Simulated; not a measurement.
**C4H6 (SMILES C#CCC) at BLYP/cc-pVDZ**

What is the electronic atomisation energy of C4H6 at BLYP/cc-pVDZ? 

The calculation is run with an electronic-structure code.

30 further runs of the same task are left out: 30 set aside as unsound or not needed.

## 1. The structure to begin with

The species is C4H6 (10 atoms), meant as a singlet with charge 0. SMILES: `C#CCC`. Geometry: relaxed at PBE0-D4/def2-TZVP.

Bond lengths: C1–C2 1.201 Å, C2–C3 1.453 Å, C3–C4 1.526 Å, C1–H5 1.064 Å, C3–H6 1.095 Å, C3–H7 1.095 Å, C4–H8 1.092 Å, C4–H9 1.091 Å, C4–H10 1.091 Å. Some angles: C1–C2–C3 178.8°, C2–C3–C4 112.8°, C2–C1–H5 179.7°, C2–C3–H6 108.8°, C2–C3–H7 108.8°, C4–C3–H6 110.0°, C4–C3–H7 110.0°, C3–C4–H8 110.4°, C3–C4–H9 110.8°, C3–C4–H10 110.8°.

## 2. The energy at BLYP/cc-pVDZ

input.yaml reads:

```yaml
crystal:
  periodic: [false, false, false]
  atoms:
    - {symbol: C, position_ang: [-0.710750, 1.680210, -1.381330]}
    - {symbol: C, position_ang: [-0.058400, 0.889370, -0.756470]}
    - {symbol: C, position_ang: [0.705410, -0.079680, 0.011620]}
    - {symbol: C, position_ang: [-0.176980, -0.989860, 0.861700]}
    - {symbol: H, position_ang: [-1.283760, 2.383410, -1.937480]}
    - {symbol: H, position_ang: [1.308110, -0.680710, -0.677310]}
    - {symbol: H, position_ang: [1.415170, 0.455960, 0.650710]}
    - {symbol: H, position_ang: [0.435830, -1.700320, 1.420050]}
    - {symbol: H, position_ang: [-0.763300, -0.406590, 1.573470]}
    - {symbol: H, position_ang: [-0.871330, -1.551790, 0.235040]}
basis:
  gaussian: {orbitals: cc-pVDZ}
output: {orbitals: {seedname: orbitals}}
hamiltonian: {xc: {name: BLYP}}
accuracy: high
```

Run with:

```console
$ dft run input.yaml --threads 1 --pin off --max-ram 3480MiB --events-out events.jsonl --progress --plain --runs-dir runs
```

The log of the run:

```text
Warning: RAYON_NUM_THREADS=1 ignored (pool sized by the plan → 1); use --threads N
Functional definition: BLYP
  name "BLYP"
  parameter beta = 0.0042
  parameter a = 0.04918
  parameter b = 0.132
  parameter c = 0.2533
  parameter d = 0.349
  exchange = b88_x(beta = beta)
  correlation = lyp_c(a = a, b = b, c = c, d = d)
2017 factors; integrals over basis functions are off by at most 3.0e-9 eV
mean field evaluation 1: about -4231.1120 eV, gradient 6.2e1 eV
mean field evaluation 2: about -4221.7046 eV, gradient 8.5e1 eV
mean field evaluation 4: about -4241.4357 eV, gradient 1.1e1 eV
mean field evaluation 8: about -4241.7252 eV, gradient 1.0e-1 eV
mean field evaluation 16: about -4241.7253 eV, gradient 1.3e-6 eV
mean field -4241.72526148 eV, -155.8805282149 hartree, gradient 2.0e-8 eV, S^2 0.000000; 0 other end points of the search recorded, 0 dependent functions left out
reference -4241.72531972 eV, -155.8805303549 hartree; 15, 15 occupied and 71, 71 virtual orbitals, 2017 factors
Total energy: -4241.72531972 eV, -155.8805303549 hartree
```

It took 4.5 s on 1 thread of Arm Neoverse V2, shared host; peak memory 0.22 GiB.

## 3. The C atom at the same level

molecule.yaml reads:

```yaml
crystal:
  periodic: [false, false, false]
  atoms:
    - symbol: C
      position_ang: [0.000000, 0.000000, 0.000000]
basis:
  gaussian:
    orbitals: cc-pVDZ
hamiltonian:
  xc: {name: BLYP}
magnetization:
  spin_polarized: true
  initial_magnetization: 2
accuracy: high
```

Run the same way, it converges to -37.83784 Eh (log not shown).

## 4. The H atom at the same level

in.yaml reads:

```yaml
crystal:
  periodic: [false, false, false]
  atoms:
    - {symbol: H, position_ang: [0.000000, 0.000000, 0.000000]}
basis:
  gaussian: {orbitals: cc-pVDZ}
magnetization: {spin_polarized: true, initial_magnetization: 1}
hamiltonian: {xc: {name: BLYP}}
accuracy: high
```

Run the same way, it converges to -0.49640 Eh (log not shown).

## 5. What came out

Level: BLYP/cc-pVDZ.

| quantity | value |
| --- | --- |
| molecule: total energy | -155.88053 Eh |
| molecule: HOMO energy | -6.03 eV |
| molecule: LUMO energy | 0.56 eV |
| molecule: HOMO–LUMO gap | 6.60 eV |
| C atom: total energy | -37.83784 Eh |
| C atom: ⟨S²⟩ | 2.002 |
| H atom: total energy | -0.49640 Eh |
| H atom: ⟨S²⟩ | 0.750 |
| electronic atomisation energy | 42.198 eV |

**Reading.** Taking the molecule apart into free atoms costs 42.20 eV (4072 kJ/mol), before zero-point energy and without spin-orbit coupling.
